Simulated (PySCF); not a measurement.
# C2H5GeNO2: core binding energies at several levels of theory, part 3 of 4

PySCF 2.14.0. Atoms count from 0. Earlier steps stand in the parts before.

## 7. Core holes by ΔSCF: HF, X2C

The job: settings as JSON, then the geometry in Å.

```
{"job": {"kind": "xps", "xc": "HF"}, "charge": 0, "multiplicity": 1}
O      2.567501     0.222008    -0.420192
C      2.177887    -0.159924     0.649402
C      0.697041    -0.338101     0.979311
O      0.358052    -0.737190     2.077966
N     -0.139019    -0.021500    -0.028090
Ge    -1.982766    -0.206421     0.199562
H      2.853577    -0.420482     1.498665
H      0.311097     0.283256    -0.887660
H     -2.426871     0.702716     1.349206
H     -2.296982    -1.679611     0.479380
H     -2.568386     0.251242    -1.144017
```

Level: delta-SCF UKS HF, pcX-2 on the ionised atom, pcseg-1 elsewhere, spin-free X2C.

Log:

```text
ground state, core basis on atom 0 (O), 153 functions
  cycle   1  E = -2375.04242251  |g| = 1.01e+00
  cycle   2  E = -2375.13955268  |g| = 8.79e-01
  cycle   3  E = -2375.27701750  |g| = 7.30e-02
  cycle   4  E = -2375.27982580  |g| = 2.91e-02
  cycle   5  E = -2375.28027225  |g| = 1.27e-02
  cycle   6  E = -2375.28039020  |g| = 7.15e-03
  cycle   7  E = -2375.28042042  |g| = 2.33e-03
  cycle   8  E = -2375.28042318  |g| = 7.66e-04
  cycle   9  E = -2375.28042337  |g| = 1.94e-04
  E(ground) = -2375.28042337 Eh
hole in O 1s of atom 0
  cycle   1  E = -2354.66444106  |g| = 2.19e+00
  cycle   2  E = -2355.16858896  |g| = 1.21e+00
  cycle   3  E = -2355.48530400  |g| = 1.20e-01
  cycle   4  E = -2355.49079073  |g| = 3.47e-02
  cycle   5  E = -2355.49156208  |g| = 1.91e-02
  cycle   6  E = -2355.49191116  |g| = 9.62e-03
  cycle   7  E = -2355.49200209  |g| = 3.57e-03
  cycle   8  E = -2355.49202271  |g| = 1.94e-03
  cycle   9  E = -2355.49202899  |g| = 9.44e-04
  cycle  10  E = -2355.49203067  |g| = 2.55e-04
  E(ion) = -2355.49203067 Eh   <S^2> = 0.7745   hole on atom = 1.000   binding energy = 538.470 eV
ground state, core basis on atom 1 (C), 153 functions
  cycle   1  E = -2375.25779400  |g| = 4.82e-02
  cycle   2  E = -2375.25801875  |g| = 3.19e-02
  cycle   3  E = -2375.25819477  |g| = 4.84e-03
  cycle   4  E = -2375.25820038  |g| = 5.88e-04
  cycle   5  E = -2375.25820054  |g| = 2.73e-04
  E(ground) = -2375.25820054 Eh
hole in C 1s of atom 1
  cycle   1  E = -2363.88974356  |g| = 1.48e+00
  cycle   2  E = -2364.14848760  |g| = 9.25e-01
  cycle   3  E = -2364.39901078  |g| = 2.50e-01
  cycle   4  E = -2364.42179667  |g| = 6.84e-02
  cycle   5  E = -2364.42477349  |g| = 3.10e-02
  cycle   6  E = -2364.42720271  |g| = 3.01e-02
  cycle   7  E = -2364.42833488  |g| = 3.06e-02
  cycle   8  E = -2364.42423515  |g| = 2.70e-02
  cycle   9  E = -2364.41810804  |g| = 1.62e-02
  cycle  10  E = -2364.41719687  |g| = 9.77e-03
[... 30 cycles left out ...]
  cycle  41  E = -2364.41616717  |g| = 5.45e-03
  cycle  42  E = -2364.41607630  |g| = 5.92e-03
  cycle  43  E = -2364.41609410  |g| = 5.83e-03
  cycle  44  E = -2364.41615508  |g| = 5.51e-03
  cycle  45  E = -2364.41601916  |g| = 6.23e-03
  cycle  46  E = -2364.41585250  |g| = 7.17e-03
  cycle  47  E = -2364.41593700  |g| = 6.70e-03
  cycle  48  E = -2364.41622113  |g| = 5.15e-03
  cycle  49  E = -2364.41633211  |g| = 4.61e-03
  cycle  50  E = -2364.41700335  |g| = 3.99e-03
hole again with damping 0.5
  cycle   1  E = -2363.88974356  |g| = 1.48e+00
  cycle   2  E = -2364.14848760  |g| = 9.25e-01
  cycle   3  E = -2364.41652602  |g| = 1.13e-01
  cycle   4  E = -2364.42128999  |g| = 5.49e-02
  cycle   5  E = -2364.42293637  |g| = 3.92e-02
  cycle   6  E = -2364.42520811  |g| = 3.05e-02
  cycle   7  E = -2364.42754403  |g| = 3.03e-02
  cycle   8  E = -2364.42874370  |g| = 3.09e-02
  cycle   9  E = -2364.42116524  |g| = 2.25e-02
  cycle  10  E = -2364.41743718  |g| = 1.46e-02
[... 60 cycles left out ...]
  cycle  71  E = -2364.41626666  |g| = 5.00e-03
  cycle  72  E = -2364.41617823  |g| = 5.45e-03
  cycle  73  E = -2364.41619286  |g| = 5.37e-03
  cycle  74  E = -2364.41594231  |g| = 6.67e-03
  cycle  75  E = -2364.41598309  |g| = 6.45e-03
  cycle  76  E = -2364.41604639  |g| = 6.10e-03
  cycle  77  E = -2364.41687729  |g| = 3.80e-03
  cycle  78  E = -2364.41661510  |g| = 3.73e-03
  cycle  79  E = -2364.41566049  |g| = 8.24e-03
  cycle  80  E = -2364.41547653  |g| = 9.27e-03
hole again, all orbitals by overlap
  cycle   1  E = -2363.88974356  |g| = 1.48e+00
  cycle   2  E = -2364.14848760  |g| = 9.25e-01
  cycle   3  E = -2364.41652602  |g| = 1.13e-01
  cycle   4  E = -2364.42128999  |g| = 5.49e-02
  cycle   5  E = -2364.42293637  |g| = 3.92e-02
  cycle   6  E = -2364.42520811  |g| = 3.05e-02
  cycle   7  E = -2364.42754403  |g| = 3.03e-02
  cycle   8  E = -2364.42874370  |g| = 3.09e-02
  cycle   9  E = -2364.42116524  |g| = 2.25e-02
  cycle  10  E = -2364.41743718  |g| = 1.46e-02
[... 60 cycles left out ...]
  cycle  71  E = -2364.41626666  |g| = 5.00e-03
  cycle  72  E = -2364.41617823  |g| = 5.45e-03
  cycle  73  E = -2364.41619286  |g| = 5.37e-03
  cycle  74  E = -2364.41594231  |g| = 6.67e-03
  cycle  75  E = -2364.41598309  |g| = 6.45e-03
  cycle  76  E = -2364.41604639  |g| = 6.10e-03
  cycle  77  E = -2364.41687729  |g| = 3.80e-03
  cycle  78  E = -2364.41661510  |g| = 3.73e-03
  cycle  79  E = -2364.41566049  |g| = 8.24e-03
  cycle  80  E = -2364.41547653  |g| = 9.27e-03
  E(ion) = -2364.41547653 Eh   <S^2> = 1.1290   hole on atom = 1.000   binding energy = 295.046 eV
ground state, core basis on atom 2 (C), 153 functions
  cycle   1  E = -2375.26003666  |g| = 3.51e-02
  cycle   2  E = -2375.26019713  |g| = 9.48e-03
  cycle   3  E = -2375.26021188  |g| = 4.86e-03
  cycle   4  E = -2375.26021652  |g| = 1.08e-03
  cycle   5  E = -2375.26021680  |g| = 2.75e-04
  E(ground) = -2375.26021680 Eh
hole in C 1s of atom 2
  cycle   1  E = -2363.88338071  |g| = 1.49e+00
  cycle   2  E = -2364.11463403  |g| = 9.65e-01
  cycle   3  E = -2364.40101101  |g| = 2.18e-01
  cycle   4  E = -2364.41736814  |g| = 6.71e-02
  cycle   5  E = -2364.41943617  |g| = 2.35e-02
  cycle   6  E = -2364.42020968  |g| = 1.83e-02
  cycle   7  E = -2364.42094320  |g| = 1.51e-02
  cycle   8  E = -2364.42181564  |g| = 1.55e-02
  cycle   9  E = -2364.42179135  |g| = 1.55e-02
  cycle  10  E = -2364.42072235  |g| = 1.17e-02
[... 9 cycles left out ...]
  cycle  20  E = -2364.42100654  |g| = 2.68e-03
  cycle  21  E = -2364.42136216  |g| = 2.11e-03
  cycle  22  E = -2364.42133713  |g| = 1.16e-03
  cycle  23  E = -2364.42134125  |g| = 2.07e-03
  cycle  24  E = -2364.42135441  |g| = 9.39e-04
  cycle  25  E = -2364.42135895  |g| = 7.44e-04
  cycle  26  E = -2364.42135548  |g| = 8.02e-04
  cycle  27  E = -2364.42132305  |g| = 1.92e-03
  cycle  28  E = -2364.42136502  |g| = 2.29e-04
  cycle  29  E = -2364.42136575  |g| = 1.16e-04
  E(ion) = -2364.42136575 Eh   <S^2> = 0.9302   hole on atom = 1.000   binding energy = 294.940 eV
ground state, core basis on atom 3 (O), 153 functions
  cycle   1  E = -2375.28051529  |g| = 3.61e-02
  cycle   2  E = -2375.28060834  |g| = 1.48e-02
  cycle   3  E = -2375.28063862  |g| = 6.81e-03
  cycle   4  E = -2375.28064673  |g| = 5.91e-04
  cycle   5  E = -2375.28064687  |g| = 2.44e-04
  E(ground) = -2375.28064687 Eh
hole in O 1s of atom 3
  cycle   1  E = -2354.71464174  |g| = 2.20e+00
  cycle   2  E = -2355.22816580  |g| = 1.21e+00
  cycle   3  E = -2355.54414278  |g| = 1.25e-01
  cycle   4  E = -2355.54969528  |g| = 4.96e-02
  cycle   5  E = -2355.55083136  |g| = 1.77e-02
  cycle   6  E = -2355.55118587  |g| = 8.64e-03
  cycle   7  E = -2355.55126025  |g| = 3.74e-03
  cycle   8  E = -2355.55128660  |g| = 2.62e-03
  cycle   9  E = -2355.55130444  |g| = 2.20e-03
  cycle  10  E = -2355.55132842  |g| = 1.96e-03
  cycle  11  E = -2355.55136648  |g| = 1.68e-03
  cycle  12  E = -2355.55140690  |g| = 1.48e-03
  cycle  13  E = -2355.55142414  |g| = 1.44e-03
  cycle  14  E = -2355.55142720  |g| = 1.45e-03
  cycle  15  E = -2355.55140781  |g| = 1.38e-03
  cycle  16  E = -2355.55133497  |g| = 1.11e-03
  cycle  17  E = -2355.55128939  |g| = 7.92e-04
  cycle  18  E = -2355.55128110  |g| = 4.61e-04
  E(ion) = -2355.55128110 Eh   <S^2> = 0.7856   hole on atom = 1.000   binding energy = 536.863 eV
ground state, core basis on atom 4 (N), 153 functions
  cycle   1  E = -2375.26706183  |g| = 5.01e-02
  cycle   2  E = -2375.26728761  |g| = 3.09e-02
  cycle   3  E = -2375.26745741  |g| = 6.35e-03
  cycle   4  E = -2375.26746548  |g| = 6.45e-04
  cycle   5  E = -2375.26746564  |g| = 2.63e-04
  E(ground) = -2375.26746564 Eh
hole in N 1s of atom 4
  cycle   1  E = -2359.66885367  |g| = 1.85e+00
  cycle   2  E = -2360.04666979  |g| = 1.09e+00
  cycle   3  E = -2360.36777357  |g| = 1.56e-01
  cycle   4  E = -2360.37519436  |g| = 7.17e-02
  cycle   5  E = -2360.37717956  |g| = 1.75e-02
  cycle   6  E = -2360.37757528  |g| = 8.31e-03
  cycle   7  E = -2360.37768320  |g| = 3.60e-03
  cycle   8  E = -2360.37770619  |g| = 2.30e-03
  cycle   9  E = -2360.37771693  |g| = 1.87e-03
  cycle  10  E = -2360.37772828  |g| = 1.74e-03
[... 4 cycles left out ...]
  cycle  15  E = -2360.37786971  |g| = 1.29e-03
  cycle  16  E = -2360.37787363  |g| = 1.29e-03
  cycle  17  E = -2360.37788519  |g| = 1.29e-03
  cycle  18  E = -2360.37791309  |g| = 1.28e-03
  cycle  19  E = -2360.37805535  |g| = 1.23e-03
  cycle  20  E = -2360.37788015  |g| = 1.81e-03
  cycle  21  E = -2360.37813020  |g| = 1.07e-03
  cycle  22  E = -2360.37810814  |g| = 1.30e-03
  cycle  23  E = -2360.37812574  |g| = 9.58e-04
  cycle  24  E = -2360.37813088  |g| = 1.14e-04
  E(ion) = -2360.37813088 Eh   <S^2> = 0.8699   hole on atom = 1.000   binding energy = 405.159 eV
```

It took 2.2 min on 1 thread of Arm Neoverse V1, shared host; peak memory 0.58 GiB.

**What went wrong.** The run did not converge. Numbers from the part that failed are no properties of the molecule.

## 8. Core holes by ΔSCF: SCAN, X2C

Same as in step 7 but for these lines:

```diff
@@ -1,2 +1,2 @@
-{"job": {"kind": "xps", "xc": "HF"}, "charge": 0, "multiplicity": 1}
+{"job": {"kind": "xps", "basis": "pcX-1"}, "charge": 0, "multiplicity": 1}
 O      2.567501     0.222008    -0.420192
```

With the program's defaults for keys left out, this is: delta-SCF UKS SCAN, pcX-1 on the ionised atom, pcseg-1 elsewhere, spin-free X2C.

Log:

```text
ground state, core basis on atom 0 (O), 132 functions
  cycle   1  E = -2378.15882371  |g| = 1.04e+00
  cycle   2  E = -2376.93901819  |g| = 2.63e+00
  cycle   3  E = -2378.34697355  |g| = 2.94e-01
  cycle   4  E = -2378.35419940  |g| = 2.42e-01
  cycle   5  E = -2378.36526587  |g| = 8.93e-02
  cycle   6  E = -2378.36695081  |g| = 2.50e-02
  cycle   7  E = -2378.36705976  |g| = 8.32e-03
  cycle   8  E = -2378.36707677  |g| = 1.40e-03
  cycle   9  E = -2378.36707626  |g| = 4.26e-04
  E(ground) = -2378.51147698 Eh
hole in O 1s of atom 0
  cycle   1  E = -2357.73680068  |g| = 2.21e+00
  cycle   2  E = -2356.11574909  |g| = 2.52e+00
  cycle   3  E = -2358.09272725  |g| = 9.34e-01
  cycle   4  E = -2357.88498229  |g| = 1.12e+00
  cycle   5  E = -2358.31973362  |g| = 6.84e-01
  cycle   6  E = -2358.51808976  |g| = 2.55e-01
  cycle   7  E = -2358.55039619  |g| = 1.02e-01
  cycle   8  E = -2358.55348633  |g| = 5.73e-02
  cycle   9  E = -2358.55590253  |g| = 2.37e-02
  cycle  10  E = -2358.55644025  |g| = 1.02e-02
  cycle  11  E = -2358.55648880  |g| = 1.04e-02
  cycle  12  E = -2358.55658364  |g| = 7.79e-03
  cycle  13  E = -2358.55667948  |g| = 4.35e-03
  cycle  14  E = -2358.55671358  |g| = 1.10e-03
  cycle  15  E = -2358.55671297  |g| = 7.63e-04
  cycle  16  E = -2358.55671320  |g| = 2.86e-04
  E(ion) = -2358.70302452 Eh   <S^2> = 0.9150   hole on atom = 1.000   binding energy = 539.015 eV
ground state, core basis on atom 1 (C), 132 functions
  cycle   1  E = -2378.36380675  |g| = 3.39e-02
  cycle   2  E = -2378.36339448  |g| = 5.48e-02
  cycle   3  E = -2378.36395916  |g| = 1.85e-02
  cycle   4  E = -2378.36402206  |g| = 4.37e-03
  cycle   5  E = -2378.36402410  |g| = 2.50e-03
  cycle   6  E = -2378.36402624  |g| = 6.09e-04
  cycle   7  E = -2378.36402731  |g| = 1.65e-04
  E(ground) = -2378.51086745 Eh
hole in C 1s of atom 1
  cycle   1  E = -2367.00652262  |g| = 1.49e+00
  cycle   2  E = -2364.56263118  |g| = 2.44e+00
  cycle   3  E = -2367.17051754  |g| = 8.65e-01
  cycle   4  E = -2366.81608342  |g| = 1.18e+00
  cycle   5  E = -2367.41699759  |g| = 5.39e-01
  cycle   6  E = -2367.51065091  |g| = 2.80e-01
  cycle   7  E = -2367.48056300  |g| = 3.53e-01
  cycle   8  E = -2367.54496427  |g| = 1.20e-01
  cycle   9  E = -2367.44178289  |g| = 3.78e-01
  cycle  10  E = -2367.48988195  |g| = 3.00e-01
  cycle  11  E = -2367.48534060  |g| = 3.09e-01
  cycle  12  E = -2367.49593797  |g| = 2.87e-01
  cycle  13  E = -2367.48226589  |g| = 3.20e-01
  cycle  14  E = -2367.51451020  |g| = 2.45e-01
  cycle  15  E = -2367.54575249  |g| = 1.30e-01
  cycle  16  E = -2367.50573974  |g| = 2.70e-01
  cycle  17  E = -2367.52758074  |g| = 2.08e-01
  cycle  18  E = -2367.55692069  |g| = 1.89e-02
  cycle  19  E = -2367.55691403  |g| = 2.30e-02
  cycle  20  E = -2367.55706972  |g| = 1.65e-02
  cycle  21  E = -2367.55715368  |g| = 1.28e-02
  cycle  22  E = -2367.55726563  |g| = 1.46e-03
  cycle  23  E = -2367.55726628  |g| = 7.83e-04
  cycle  24  E = -2367.55726654  |g| = 7.07e-04
  cycle  25  E = -2367.55726199  |g| = 2.36e-03
  cycle  26  E = -2367.55726581  |g| = 1.65e-03
  cycle  27  E = -2367.55726678  |g| = 3.28e-04
  E(ion) = -2367.70245602 Eh   <S^2> = 1.0346   hole on atom = 1.000   binding energy = 294.112 eV
ground state, core basis on atom 2 (C), 132 functions
  cycle   1  E = -2378.36419878  |g| = 5.17e-02
  cycle   2  E = -2378.36316628  |g| = 8.73e-02
  cycle   3  E = -2378.36457592  |g| = 2.81e-02
  cycle   4  E = -2378.36474010  |g| = 5.86e-03
  cycle   5  E = -2378.36474237  |g| = 4.89e-03
  cycle   6  E = -2378.36474661  |g| = 9.43e-04
  cycle   7  E = -2378.36474760  |g| = 2.09e-04
  E(ground) = -2378.51144633 Eh
hole in C 1s of atom 2
  cycle   1  E = -2367.00568599  |g| = 1.51e+00
  cycle   2  E = -2364.46558103  |g| = 2.59e+00
  cycle   3  E = -2367.25450237  |g| = 7.70e-01
  cycle   4  E = -2367.23710443  |g| = 8.68e-01
  cycle   5  E = -2367.51607742  |g| = 3.09e-01
  cycle   6  E = -2367.52733462  |g| = 2.62e-01
  cycle   7  E = -2367.55970268  |g| = 4.86e-02
  cycle   8  E = -2367.56061356  |g| = 1.90e-02
  cycle   9  E = -2367.56075949  |g| = 4.68e-03
  cycle  10  E = -2367.56077274  |g| = 2.03e-03
  cycle  11  E = -2367.56078017  |g| = 1.27e-03
  cycle  12  E = -2367.56078673  |g| = 8.49e-04
  cycle  13  E = -2367.56079035  |g| = 5.24e-04
  cycle  14  E = -2367.56079308  |g| = 2.63e-04
  E(ion) = -2367.70619221 Eh   <S^2> = 0.7802   hole on atom = 1.000   binding energy = 294.026 eV
ground state, core basis on atom 3 (O), 132 functions
  cycle   1  E = -2378.36710737  |g| = 4.02e-02
  cycle   2  E = -2378.36678821  |g| = 5.11e-02
  cycle   3  E = -2378.36732525  |g| = 1.75e-02
  cycle   4  E = -2378.36736269  |g| = 9.43e-03
  cycle   5  E = -2378.36738067  |g| = 2.66e-03
  cycle   6  E = -2378.36738467  |g| = 6.54e-04
  cycle   7  E = -2378.36738230  |g| = 2.34e-04
  E(ground) = -2378.51132656 Eh
hole in O 1s of atom 3
  cycle   1  E = -2357.78102748  |g| = 2.22e+00
  cycle   2  E = -2357.08887218  |g| = 2.29e+00
  cycle   3  E = -2358.32693400  |g| = 8.00e-01
  cycle   4  E = -2358.39256876  |g| = 6.99e-01
  cycle   5  E = -2358.60588423  |g| = 1.12e-01
  cycle   6  E = -2358.60576637  |g| = 1.07e-01
  cycle   7  E = -2358.61068870  |g| = 2.27e-02
  cycle   8  E = -2358.61094361  |g| = 4.40e-03
  cycle   9  E = -2358.61095522  |g| = 1.95e-03
  cycle  10  E = -2358.61096001  |g| = 1.06e-03
  cycle  11  E = -2358.61096153  |g| = 5.97e-04
  cycle  12  E = -2358.61096548  |g| = 2.86e-04
  E(ion) = -2358.75702662 Eh   <S^2> = 0.7663   hole on atom = 1.000   binding energy = 537.542 eV
ground state, core basis on atom 4 (N), 132 functions
  cycle   1  E = -2378.36694662  |g| = 3.79e-02
  cycle   2  E = -2378.36636964  |g| = 6.23e-02
  cycle   3  E = -2378.36715614  |g| = 1.19e-02
  cycle   4  E = -2378.36715491  |g| = 1.21e-02
  cycle   5  E = -2378.36718774  |g| = 1.52e-03
  cycle   6  E = -2378.36718576  |g| = 4.30e-04
  E(ground) = -2378.51174569 Eh
hole in N 1s of atom 4
  cycle   1  E = -2362.74883272  |g| = 1.87e+00
  cycle   2  E = -2361.35790672  |g| = 2.49e+00
  cycle   3  E = -2363.15070813  |g| = 8.70e-01
  cycle   4  E = -2363.26993988  |g| = 6.93e-01
  cycle   5  E = -2363.45473025  |g| = 1.22e-01
  cycle   6  E = -2363.45932573  |g| = 7.19e-02
  cycle   7  E = -2363.46100081  |g| = 3.45e-02
  cycle   8  E = -2363.46149996  |g| = 5.13e-03
  cycle   9  E = -2363.46151400  |g| = 1.43e-03
  cycle  10  E = -2363.46151584  |g| = 7.92e-04
  cycle  11  E = -2363.46151712  |g| = 2.81e-04
  E(ion) = -2363.60524904 Eh   <S^2> = 0.7664   hole on atom = 1.000   binding energy = 405.626 eV
```

Run time: 37 s. Hardware: 1 thread of Arm Neoverse V1, shared host; peak memory 0.49 GiB.

The holes in one table. −ε is the ground-state orbital energy:

```tsv
hole	stands for	environment	ΔSCF (eV)	−ε (eV)	⟨S²⟩
O1s on O0	O0	aldehyde oxygen	539.02 (doubtful)	517.3	0.915
C1s on C1	C1	aldehyde carbonyl carbon	294.11 (doubtful)	276.7	1.035
C1s on C2	C2	amide carbonyl carbon	294.03	276.7	0.780
O1s on O3	O3	amide-type carbonyl oxygen	537.54	516.1	0.766
N1s on N4	N4	amide-type nitrogen	405.63	386.8	0.766
```

Doubtful: the ion did not converge, its hole moved, or its ⟨S²⟩ is well above 0.75.

(Part 3 of 4 ends here.)
